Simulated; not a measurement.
# Ge4MoW: what a guessed cell relaxes into, part 3 of 4

Where does this trial cell of Ge4MoW go when cell and atoms are let free?

DFT PBE, scalar-relativistic, plane waves, PAW. Earlier steps stand in the parts before.

### 4 Spin check on a coarse mesh

The input, input.yaml:

```yaml
crystal:
  lattice:
    - [2.3588448637, -4.1435626013, 0.0]
    - [2.3588448637, 4.1435626013, 0.0]
    - [0.0, 0.0, 4.7274150996]
  atoms:
    - { symbol: Ge, position: [0.3375722537, 0.6624277463, 0.0] }
    - { symbol: Ge, position: [0.8379699475, 0.1620300525, 0.5] }
    - { symbol: Ge, position: [0.6624277463, 0.3375722537, 0.0] }
    - { symbol: Ge, position: [0.1620300525, 0.8379699475, 0.5] }
    - { symbol: Mo, position: [0.0, 0.0, 0.0], spin: 1.0 }
    - { symbol: W, position: [0.5, 0.5, 0.5] }
basis:
  ecutwfc: 420
kpoints:
  mp_grid: { grid: [4, 4, 4] }
hamiltonian:
  xc: pbe
scf:
  occupations: { method: gaussian, width: 0.1 }
  lower_state_search: "off"
output:
  forces: true
  stress: true
  eigenvalues: true
  populations: true
magnetization:
  spin_polarized: true
```

The run is started by

```
> dft run input.yaml --threads 1 --pin off --max-ram 2560MiB --backend cpu --events-out ev --progress --plain --runs-dir out
```

The log of the run, shortened:

```text
[...]
SCF converged after 15 iterations
Magnetization: 0.0000 μB (42.0000 up, 42.0000 down)
Absolute magnetization: 0.0000 μB (∫|ρ↑−ρ↓|, with the PAW one-centre terms)
Spin contamination: 0.0000 ħ² per cell (⟨S²⟩ above its minimum at these occupations)
[...]
        0.000000       0.000000      -0.048466
  P = ⅓ Tr σ = -0.0515 GPa (-0.515 kbar)
--- Band table (eV; the first three rows and the last of 42) ---
[...]
--- Löwdin populations: 6 sites ---
  site symbol       q [e]    m [muB]
     0     Ge     14.0133    -0.0000
     1     Ge     14.0218     0.0000
     2     Ge     14.0133    -0.0000
     3     Ge     14.0218     0.0000
     4     Mo     13.9435     0.0000
     5      W     13.7368     0.0000
  spilling = 0.002969 (of n_electrons = 84.000000)
```

Run time: 36 s. Hardware: 1 thread of Intel Xeon at 2.70GHz, shared host; peak memory 0.49 GiB.

Site by site:

```
atom  Löwdin electrons
 Ge1             14.01
 Ge2             14.02
 Ge3             14.01
 Ge4             14.02
 Mo5             13.94
  W6             13.74
```

The Löwdin counts miss 0.25 of the 84 electrons, which the atomic orbitals do not span, so they are no charges.

The same cell is solved with trial moments on Mo. The largest site moment that stays is 0.00 μB and the cell's total 0.00 μB. The workflow keeps spin only above 0.25 μB on a site, so the next run goes without spin.

### 5 Relaxation on the finer mesh

The end of the coarse run is made exact in the group found at a tolerance of 0.06 Å and reduced to its primitive cell.

The input, input.yaml:

```yaml
crystal:
  lattice:
    - [2.3588448637, -4.1435626013, 0.0]
    - [2.3588448637, 4.1435626013, 0.0]
    - [0.0, 0.0, 4.7274150996]
  atoms:
    - { symbol: Ge, position: [0.3375722537, 0.6624277463, 0.0] }
    - { symbol: Ge, position: [0.8379699475, 0.1620300525, 0.5] }
    - { symbol: Ge, position: [0.6624277463, 0.3375722537, 0.0] }
    - { symbol: Ge, position: [0.1620300525, 0.8379699475, 0.5] }
    - { symbol: Mo, position: [0.0, 0.0, 0.0] }
    - { symbol: W, position: [0.5, 0.5, 0.5] }
basis:
  ecutwfc: 420
kpoints:
  mp_grid: { grid: [10, 10, 8] }
hamiltonian:
  xc: pbe
scf:
  occupations: { method: gaussian, width: 0.1 }
output:
  forces: true
  stress: true
  eigenvalues: true
  write_density: true
  write_potential: true
  elf: true
  volumetric_format: npy
relax:
  adjacent_minimum: "off"
  f_tol: 0.01
  max_steps: 80
  cell: { stress_tol: 0.05 }
```

The run is started by

```
> dft run input.yaml --threads 1 --pin off --max-ram 2560MiB --backend cpu --events-out ev --progress --plain --runs-dir out
```

The log of the run:

```text
Warning: RAYON_NUM_THREADS=1 ignored (pool sized by the plan → 1); use --threads N
[... 10 set-up lines as earlier in the session ...]
Crystal: 6 atoms, lattice volume = 92.412 Å³
Basis set: ecut = 420 eV, 1789 PW (Γ), exchange–correlation on 64×64×64 points (8 copies of the dense FFT grid, shifted against one another)
Bands: 51, of which v1, the nominal top of the filled ones, is band 42 counted from 1 (41 counted from 0)
[... 1 set-up line as earlier in the session ...]
Space group: Cmmm (ITA 65), of the structure as read, at distance tolerance 4.5e-5 Å
k-points: 155 of 800
[... 10 set-up lines as earlier in the session ...]
SCF iter   1: F=—  HF=-32520.987766 eV  |F-HF|=—  |Δ(HF+E_count)|=         —  Δρ=3.30e-3  dr2=8.37e-3  ethr=1.77e-3  ⟨swp⟩=6.0  Hψ=31807  notcnv=0  defer=2
preconditioner: auto → Kerker (q_TF=auto, 2.685 Å⁻¹)  [metal: Δε(μ)=0.023 eV  Ē_g=19.343 eV  σ=0.100 eV  W_gap=0.13  n_scr=28 (ndim 8)  ℏωp=31.9 eV  f_vac=0.000  D(μ)=1.71/eV (n_scr^D=8)]
SCF iter   2: F=—  HF=-32520.988192 eV  |F-HF|=—  |Δ(HF+E_count)|=   4.26e-4  Δρ=1.89e-3  dr2=2.84e-3  ethr=9.96e-6  ⟨swp⟩=1.1  Hψ=9206  notcnv=0  defer=2
SCF iter   3: F=—  HF=-32520.988351 eV  |F-HF|=—  |Δ(HF+E_count)|=   1.58e-4  Δρ=3.26e-4  dr2=1.52e-4  ethr=3.39e-6  ⟨swp⟩=2.0  Hψ=9041  notcnv=0  defer=2
SCF iter   4: F=—  HF=-32520.988295 eV  |F-HF|=—  |Δ(HF+E_count)|=   5.55e-5  Δρ=1.24e-4  dr2=1.77e-5  ethr=1.81e-7  ⟨swp⟩=2.0  Hψ=12668  notcnv=0  defer=2
SCF iter   5: F=—  HF=-32520.988351 eV  |F-HF|=—  |Δ(HF+E_count)|=   5.63e-5  Δρ=4.30e-5  dr2=1.05e-6  ethr=2.11e-8  ⟨swp⟩=2.0  Hψ=12475  notcnv=0  defer=2
SCF iter   6: F=-32520.988352 eV  HF=-32520.988352 eV  |F-HF|=2.69e-8  |Δ(HF+E_count)|=   2.29e-7  Δρ=6.92e-6  dr2=5.33e-8  ethr=1.19e-10  ⟨swp⟩=10.2  Hψ=52373  notcnv=0
SCF 1 converged in 6 iterations: F = -32520.988352 eV  dr2 = 5.33e-8
relax step   1: F+E_penalty+E_count = -32520.98835165 eV  Δ(F+E_penalty+E_count) = +0.000e0 eV  max|allowed force component| = 2.236e-2 eV/Å  Δτ_max = 0.0000 Å  P = +0.046 GPa  Ω = 92.412 Å³  (6 SCF iters, dr2 threshold 1.00e-7 eV, accepted)
Crystal: 6 atoms, lattice volume = 92.486 Å³
Basis set: ecut = 420 eV, 1797 PW (Γ), exchange–correlation on 64×64×64 points (8 copies of the dense FFT grid, shifted against one another)
[... 2 set-up lines as earlier in the session ...]
iter 1 solved again at ethr=8.73e-8 eV; its pass at ethr=3.10e-3 eV (dr2=7.34e-5 eV) is discarded
SCF iter   1: F=—  HF=-32520.988473 eV  |F-HF|=—  |Δ(HF+E_count)|=         —  Δρ=3.82e-4  dr2=1.17e-4  ethr=8.73e-8  ⟨swp⟩=2.9  Hψ=33618  notcnv=0
preconditioner: auto → Kerker (q_TF=auto, 2.685 Å⁻¹)  [metal: Δε(μ)=0.017 eV  Ē_g=19.355 eV  σ=0.100 eV  W_gap=0.09  n_scr=28 (ndim 8)  ℏωp=31.8 eV  f_vac=0.000  D(μ)=1.72/eV (n_scr^D=8)]
SCF iter   2: F=—  HF=-32520.988507 eV  |F-HF|=—  |Δ(HF+E_count)|=   3.47e-5  Δρ=2.23e-4  dr2=4.39e-5  ethr=8.73e-8  ⟨swp⟩=1.0  Hψ=7906  notcnv=0
SCF iter   3: F=—  HF=-32520.988493 eV  |F-HF|=—  |Δ(HF+E_count)|=   1.45e-5  Δρ=3.07e-5  dr2=7.69e-7  ethr=5.22e-8  ⟨swp⟩=2.0  Hψ=9868  notcnv=0
iter 4 did not close the SCF: its close was put off for the readings that it lacked (scf_convergence_deferred on its scf_iter line)
SCF iter   4: F=-32520.988493 eV  HF=-32520.988493 eV  |F-HF|=2.27e-7  |Δ(HF+E_count)|=   1.57e-7  Δρ=1.04e-5  dr2=5.61e-8  ethr=9.15e-10  ⟨swp⟩=2.0  Hψ=13142  notcnv=0
iter 5 did not close the SCF: its close was put off for the readings that it lacked (scf_convergence_deferred on its scf_iter line)
SCF iter   5: F=-32520.988493 eV  HF=-32520.988493 eV  |F-HF|=1.21e-9  |Δ(HF+E_count)|=   1.01e-7  Δρ=3.35e-6  dr2=7.02e-9  ethr=6.67e-11  ⟨swp⟩=2.0  Hψ=13151  notcnv=0
SCF iter   6: F=-32520.988493 eV  HF=-32520.988493 eV  |F-HF|=3.97e-10  |Δ(HF+E_count)|=   1.01e-9  Δρ=7.07e-7  dr2=6.23e-10  ethr=8.35e-12  ⟨swp⟩=5.2  Hψ=39550  notcnv=0
SCF 2 converged in 6 iterations: F = -32520.988493 eV  dr2 = 6.23e-10
relax step   2: F+E_penalty+E_count = -32520.98849273 eV  Δ(F+E_penalty+E_count) = -1.411e-4 eV  max|allowed force component| = 8.624e-3 eV/Å  Δτ_max = 0.0018 Å  P = -0.056 GPa  Ω = 92.486 Å³  energy of the carried Pulay correction = -2.189e-5 eV  (6 SCF iters, dr2 threshold 4.84e-7 eV, accepted)
Crystal: 6 atoms, lattice volume = 92.447 Å³
iter 1 solved again at ethr=1.29e-8 eV; its pass at ethr=3.10e-3 eV (dr2=1.08e-5 eV) is discarded
SCF iter   1: F=—  HF=-32520.988565 eV  |F-HF|=—  |Δ(HF+E_count)|=         —  Δρ=1.44e-4  dr2=1.75e-5  ethr=1.29e-8  ⟨swp⟩=3.0  Hψ=34170  notcnv=0
preconditioner: auto → Kerker (q_TF=auto, 2.685 Å⁻¹)  [metal: Δε(μ)=0.015 eV  Ē_g=19.358 eV  σ=0.100 eV  W_gap=0.08  n_scr=28 (ndim 8)  ℏωp=31.8 eV  f_vac=0.000  D(μ)=1.74/eV (n_scr^D=8)]
SCF iter   2: F=—  HF=-32520.988622 eV  |F-HF|=—  |Δ(HF+E_count)|=   5.61e-5  Δρ=8.51e-5  dr2=6.67e-6  ethr=1.29e-8  ⟨swp⟩=1.0  Hψ=7905  notcnv=0
iter 3 did not close the SCF: its close was put off for the readings that it lacked (scf_convergence_deferred on its scf_iter line)
SCF iter   3: F=-32520.988619 eV  HF=-32520.988619 eV  |F-HF|=4.60e-8  |Δ(HF+E_count)|=   2.25e-6  Δρ=1.13e-5  dr2=1.01e-7  ethr=7.94e-9  ⟨swp⟩=2.0  Hψ=9981  notcnv=0
iter 4 did not close the SCF: its close was put off for the readings that it lacked (scf_convergence_deferred on its scf_iter line)
SCF iter   4: F=-32520.988619 eV  HF=-32520.988619 eV  |F-HF|=2.04e-8  |Δ(HF+E_count)|=   1.81e-8  Δρ=3.23e-6  dr2=5.50e-9  ethr=1.21e-10  ⟨swp⟩=2.0  Hψ=13240  notcnv=0
iter 5 did not close the SCF: its close was put off for the readings that it lacked (scf_convergence_deferred on its scf_iter line)
SCF iter   5: F=-32520.988619 eV  HF=-32520.988619 eV  |F-HF|=4.22e-10  |Δ(HF+E_count)|=   8.79e-9  Δρ=1.19e-6  dr2=9.53e-10  ethr=6.55e-12  ⟨swp⟩=2.0  Hψ=13158  notcnv=0
SCF iter   6: F=-32520.988619 eV  HF=-32520.988619 eV  |F-HF|=4.37e-11  |Δ(HF+E_count)|=  3.64e-12  Δρ=3.08e-7  dr2=9.44e-11  ethr=1.13e-12  ⟨swp⟩=4.5  Hψ=38365  notcnv=0
SCF 3 converged in 6 iterations: F = -32520.988619 eV  dr2 = 9.44e-11
relax step   3: F+E_penalty+E_count = -32520.98861926 eV  Δ(F+E_penalty+E_count) = -1.265e-4 eV  max|allowed force component| = 6.140e-4 eV/Å  Δτ_max = 0.0005 Å  P = +0.003 GPa  Ω = 92.447 Å³  energy of the carried Pulay correction = -1.047e-5 eV  (6 SCF iters, dr2 threshold 2.63e-7 eV, accepted)
[... 1 set-up line as earlier in the session ...]
iter 1 solved again at ethr=1.05e-8 eV; its pass at ethr=3.10e-3 eV (dr2=8.78e-6 eV) is discarded
SCF iter   1: F=—  HF=-32520.988291 eV  |F-HF|=—  |Δ(HF+E_count)|=         —  Δρ=3.30e-4  dr2=2.07e-6  ethr=1.05e-8  ⟨swp⟩=3.2  Hψ=53781  notcnv=0
SCF iter   2: F=—  HF=-32520.988560 eV  |F-HF|=—  |Δ(HF+E_count)|=   2.70e-4  Δρ=1.68e-4  dr2=5.33e-7  ethr=2.46e-9  ⟨swp⟩=1.0  Hψ=7905  notcnv=0
SCF iter   3: F=—  HF=-32520.988631 eV  |F-HF|=—  |Δ(HF+E_count)|=   7.10e-5  Δρ=6.20e-7  dr2=1.60e-10  ethr=6.35e-10  ⟨swp⟩=1.0  Hψ=7905  notcnv=0
iter 4 did not close the SCF: its close was put off for the readings that it lacked (scf_convergence_deferred on its scf_iter line)
SCF iter   4: F=-32520.988631 eV  HF=-32520.988631 eV  |F-HF|=7.28e-12  |Δ(HF+E_count)|=  2.84e-10  Δρ=1.94e-7  dr2=1.23e-11  ethr=1.00e-12  ⟨swp⟩=2.0  Hψ=12941  notcnv=0
iter 5 did not close the SCF: its close was put off for the readings that it lacked (scf_convergence_deferred on its scf_iter line)
SCF iter   5: F=-32520.988631 eV  HF=-32520.988631 eV  |F-HF|=7.28e-12  |Δ(HF+E_count)|=    0.00e0  Δρ=1.08e-7  dr2=4.14e-12  ethr=1.00e-12  ⟨swp⟩=1.0  Hψ=7905  notcnv=0
iter 6 did not close the SCF: its close was put off for the readings that it lacked (scf_convergence_deferred on its scf_iter line)
SCF iter   6: F=-32520.988631 eV  HF=-32520.988631 eV  |F-HF|=3.64e-12  |Δ(HF+E_count)|=  7.28e-12  Δρ=1.13e-8  dr2=8.62e-14  ethr=1.00e-12  ⟨swp⟩=1.0  Hψ=7905  notcnv=0
iter 7 did not close the SCF: its close was put off for the readings that it lacked (scf_convergence_deferred on its scf_iter line)
SCF iter   7: F=-32520.988631 eV  HF=-32520.988631 eV  |F-HF|=1.09e-11  |Δ(HF+E_count)|=  3.64e-12  Δρ=1.88e-9  dr2=3.90e-15  ethr=1.00e-12  ⟨swp⟩=1.0  Hψ=7905  notcnv=0
SCF iter   8: F=-32520.988631 eV  HF=-32520.988631 eV  |F-HF|=3.64e-12  |Δ(HF+E_count)|=  7.28e-12  Δρ=6.97e-10  dr2=3.55e-16  ethr=1.00e-12  ⟨swp⟩=2.2  Hψ=19091  notcnv=0
SCF 4 converged in 8 iterations: F = -32520.988631 eV  dr2 = 3.55e-16
relax step   4: F+E_penalty+E_count = -32520.98863140 eV  Δ(F+E_penalty+E_count) = -1.215e-5 eV  max|allowed force component| = 6.037e-4 eV/Å  Δτ_max = 0.0000 Å  P = +0.003 GPa  Ω = 92.447 Å³  stress off target by 9.57e-3 GPa  SCF on the basis re-selected at this cell (its energy is not comparable with the rows above)  (8 SCF iters)
basis re-selected at this cell: Δ(F+E_penalty+E_count) = -1.215e-5 eV, ΔP = -0.000 GPa vs the last step (what re-selecting the basis moved, of the pressure what is left beyond the Pulay correction that the steps carried, after the strain that the cell walked since its last selection, with what the two solves' SCF thresholds leave and, on support functions, any second-order correction that the steps lacked; it is no measure of the basis error at this ecutwfc). This SCF's stress stands 9.57e-3 GPa from its target on what of the cell is left free (relax.cell.stress_tol is 5.00e-2 GPa) and its largest allowed force component is 6.04e-4 eV/Å (relax.f_tol is 1.00e-2 eV/Å): within both
SCF converged after 8 iterations
Free energy (F): -32520.988631 eV
Harris-Foulkes:  -32520.988631 eV  (|F-HF|=3.64e-12)
Internal energy: -32520.979941 eV  (E = F + TS)
E sigma→0 (E₀):  -32520.984286 eV
Entropy (-TS):   -0.008691 eV (-1.448 meV/atom)
Fermi energy:    16.931586 eV
--- Per-component energies (eV) ---
  E_band       = -406.095909
  E_kinetic    = 1343.558035
  E_local      = -9229.884057  (includes V_loc(G=0)·N_el)
  E_nonlocal   = 1820.328492
  E_hartree    = 3957.369790
  E_xc         = -756.342389
  E_vxc        = -731.550606  (∫ρ·V_xc dr)
  E_paw        = -19845.277218  (= ΣΔE_a)
  E_vpaw       = -1523.288679  (= ΣTr[D̂ρ^β])
  E_aug_tail   = 0.001326  (compensation charges beyond the density's cutoff)
  E_ewald      = -9810.733920
  E_smearing   = -0.008691  (= −TS)
  E_closure    = -0.000000  (closes the sum)
  Σ components = -32520.988631   (vs F -32520.988631, Δ=0.00e0)
--- Forces (eV/Å), atoms counted from 1 ---
  atom   1  Ge     0.00000000    -0.00032371    -0.00000000
  atom   2  Ge     0.00000000    -0.00060374    -0.00000000
  atom   3  Ge     0.00000000     0.00032371     0.00000000
  atom   4  Ge     0.00000000     0.00060374     0.00000000
  atom   5  Mo    -0.00000000    -0.00000000     0.00000000
  atom   6  W     -0.00000000     0.00000000     0.00000000
  max |Σ_I F_I| component: 1.08e-19 eV/Å
--- Stress (GPa, compression-positive) ---
        0.002026      -0.000000       0.000000
       -0.000000      -0.001990      -0.000000
        0.000000      -0.000000       0.009568
  P = ⅓ Tr σ = 0.0032 GPa (0.032 kbar)
--- Band table (eV; the first three rows and the last of 155) ---
  k-point 0: bands = ["-57.0103", "-43.9582", "-21.3143", "-21.3119", "-21.2554", "-18.1160", "-18.1122", "-18.0487", "-7.7995", "-7.7914", "-7.7772", "-7.7770", "-7.7599", "-7.7545", "-7.7374", "-7.7366", "-7.7360", "-7.7338", "-7.7075", "-7.7005", "-7.6980", "-7.6956", "-7.6892", "-7.6793", "-7.6772", "-7.6562", "-7.6557", "-7.6472", "3.3378", "7.3926", "10.5969", "10.9431", "10.9520", "11.6647", "12.0749", "12.8424", "14.2156", "14.3027", "14.6218", "14.6226", "15.6685", "17.4522", "19.0436", "19.0755", "19.4383", "19.7716", "20.3237", "20.3682", "20.3724", "20.4766", "21.3193"]
  k-point 1: bands = ["-57.0103", "-43.9582", "-21.3142", "-21.3122", "-21.2553", "-18.1169", "-18.1124", "-18.0485", "-7.8096", "-7.7852", "-7.7748", "-7.7746", "-7.7596", "-7.7554", "-7.7395", "-7.7361", "-7.7357", "-7.7339", "-7.7048", "-7.7039", "-7.6986", "-7.6971", "-7.6869", "-7.6805", "-7.6775", "-7.6639", "-7.6522", "-7.6419", "3.4511", "7.2016", "10.6004", "11.0466", "11.0470", "11.3167", "11.8758", "13.4659", "14.2939", "14.3220", "14.3909", "14.9133", "15.5574", "17.0195", "19.0327", "19.0913", "19.1866", "19.8146", "20.1081", "20.3199", "20.4205", "20.4710", "21.2623"]
  k-point 2: bands = ["-57.0103", "-43.9582", "-21.3138", "-21.3129", "-21.2550", "-18.1190", "-18.1130", "-18.0481", "-7.8185", "-7.7889", "-7.7685", "-7.7679", "-7.7589", "-7.7558", "-7.7439", "-7.7413", "-7.7340", "-7.7265", "-7.7078", "-7.7024", "-7.7005", "-7.6991", "-7.6897", "-7.6818", "-7.6746", "-7.6716", "-7.6485", "-7.6356", "3.7852", "6.6413", "10.6227", "11.1643", "11.3277", "11.3341", "11.4825", "13.8113", "14.2091", "14.3868", "14.5282", "15.2923", "15.4801", "15.9819", "18.4010", "19.3112", "19.5273", "19.8840", "19.9344", "20.3193", "20.3553", "20.5263", "20.9107"]
  k-point 154: bands = ["-57.0103", "-43.9580", "-21.3136", "-21.3136", "-21.2580", "-18.1217", "-18.1141", "-18.0523", "-7.8158", "-7.8019", "-7.7970", "-7.7892", "-7.7874", "-7.7822", "-7.7770", "-7.7689", "-7.7339", "-7.7236", "-7.6953", "-7.6870", "-7.6869", "-7.6789", "-7.6691", "-7.6620", "-7.6505", "-7.6469", "-7.6466", "-7.6364", "6.5033", "6.5463", "7.5078", "7.6801", "11.8628", "12.5256", "12.6055", "12.6864", "15.2131", "15.2181", "15.2527", "15.2926", "16.2944", "16.4675", "17.2717", "17.5619", "18.1163", "18.5107", "18.6826", "18.7191", "22.5346", "22.6185", "23.4582"]
--- Relaxed structure (3 steps of the walk, 3 accepted, 1 SCFs on fresh bases) ---
  F+E_penalty+E_count = -32520.98863140 eV   max|allowed force component| = 6.037e-4 eV/Å   (the final SCF, on the basis selected at the relaxed cell)
  cell:  # Å, volume = 92.4471 Å³
    - [2.361976706732075, -4.143138771680962, 0.0]
    - [2.361976706732075, 4.143138771680962, 0.0]
    - [0.0, 0.0, 4.723437593728993]
  atoms:
    - { symbol: Ge, position: [0.33768582319165164, 0.6623141768083484, 0.0] }
    - { symbol: Ge, position: [0.8381241721961403, 0.16187582780385962, 0.5] }
    - { symbol: Ge, position: [0.6623141768083484, 0.33768582319165164, 0.0] }
    - { symbol: Ge, position: [0.16187582780385962, 0.8381241721961403, 0.5] }
    - { symbol: Mo, position: [-2.180495137496228e-21, 2.180495137496227e-21, 0.0] }
    - { symbol: W, position: [0.5, 0.5, 0.5] }
```

Wall time 4.5 min (1 thread of Intel Xeon at 2.70GHz, shared host); peak memory 0.8 GiB.

Relaxation path:

| step | E - E(step 1) (eV/cell) | largest force component (eV/Å) | pressure (GPa) | volume (Å³) |
| --- | --- | --- | --- | --- |
| 1 | 0.0000 | 0.0224 | 0.05 | 92.41 |
| 2 | -0.0001 | 0.0086 | -0.06 | 92.49 |
| 3 | -0.0003 | 0.0006 | 0.00 | 92.45 |
| 4 | -0.0003 | 0.0006 | 0.00 | 92.45 |

Step 1 is the start. Step 4 repeats the geometry before it on a plane-wave basis chosen anew for that cell, so its energy need not be comparable with the rows above.

Lengths and angles in the start's conventional setting:

|  | before | after | change |
| --- | --- | --- | --- |
| a (Å) | 4.718 | 4.724 | +0.1 % |
| b (Å) | 8.287 | 8.286 | 0.0 % |
| c (Å) | 4.727 | 4.723 | -0.1 % |
| volume (Å³/atom) | 15.40 | 15.41 | 0.0 % |
| shortest distance (Å) | 2.686 | 2.683 | -0.1 % |
| space group (0.01 Å) | Cmmm | Cmmm | same |

Forces and stress were held to the start's 8 operations: a distortion of lower symmetry was not tested.

The maps below are laid out on this run's own conventional cell (a, b, c = 4.724, 8.286, 4.723 Å).

Density in a lattice plane of the grid's cell (edges 8.29 and 4.72 Å, at 0.000 of the third edge), which holds Ge and Mo and W.

Ten even steps from ' ' (0.23 e/Å³) to '@' (55.78 e/Å³):
```
..              ..              ..              
                                                
                                                
                                                
        ..                              ..      
      --@@::                          ::@@--    
        ..                              ..      
                                                
                                                
                                                
..              ..              ..              
....          ::@@--          --@@::          ..
```
Columns run along the first of these edges and rows up along the second, over one cell in 24 and 12 even steps from the bottom left corner. Atoms in the plane (fractional): Ge at (0.66, 0.00), Ge at (0.16, 0.50), Ge at (0.34, 0.00), Ge at (0.84, 0.50), Mo at (0.00, 0.00), W at (0.50, 0.50).

ELF in the same plane.

Ten even steps from ' ' (0.00) to '@' (0.75):
```
@@@@##::==**++::  ..==========..  ::++**==::##@@
##**==--++**++++==++**++==++**++==++++**++--==**
::--++****++++++**##**--::--**##**++++++****++--
==++++++====++**++====**##**====++**++====++++++
======..  ::++**++::##@@##@@##::++**++::  ..====
====--  ..  ==**++--%%++  ++%%--++**==  ..  --==
======..  ::++**++::##@@##@@##::++**++::  ..====
==++++++====++**++====**##**====++**++====++++++
::--++****++++++**##**--::--**##**++++++****++--
##**==--++**++++==++**++==++**++==++++**++--==**
@@@@##::==**++::  ..==========..  ::++**==::##@@
--%%%%--==**==      --======--      ==**==--%%%%
```
Columns run along the first of these edges and rows up along the second, over one cell in 24 and 12 even steps from the bottom left corner. Atoms in the plane (fractional): Ge at (0.66, 0.00), Ge at (0.16, 0.50), Ge at (0.34, 0.00), Ge at (0.84, 0.50), Mo at (0.00, 0.00), W at (0.50, 0.50).

Both are smooth fields of the valence electrons: close to the nuclei they are not physical.

Outside the cores ELF peaks at 0.56 on the Ge–W line, 1.2 Å from Ge; 0.53 on the Ge–Mo line, 1.2 Å from Ge.

(Continued in part 4 of 4.)
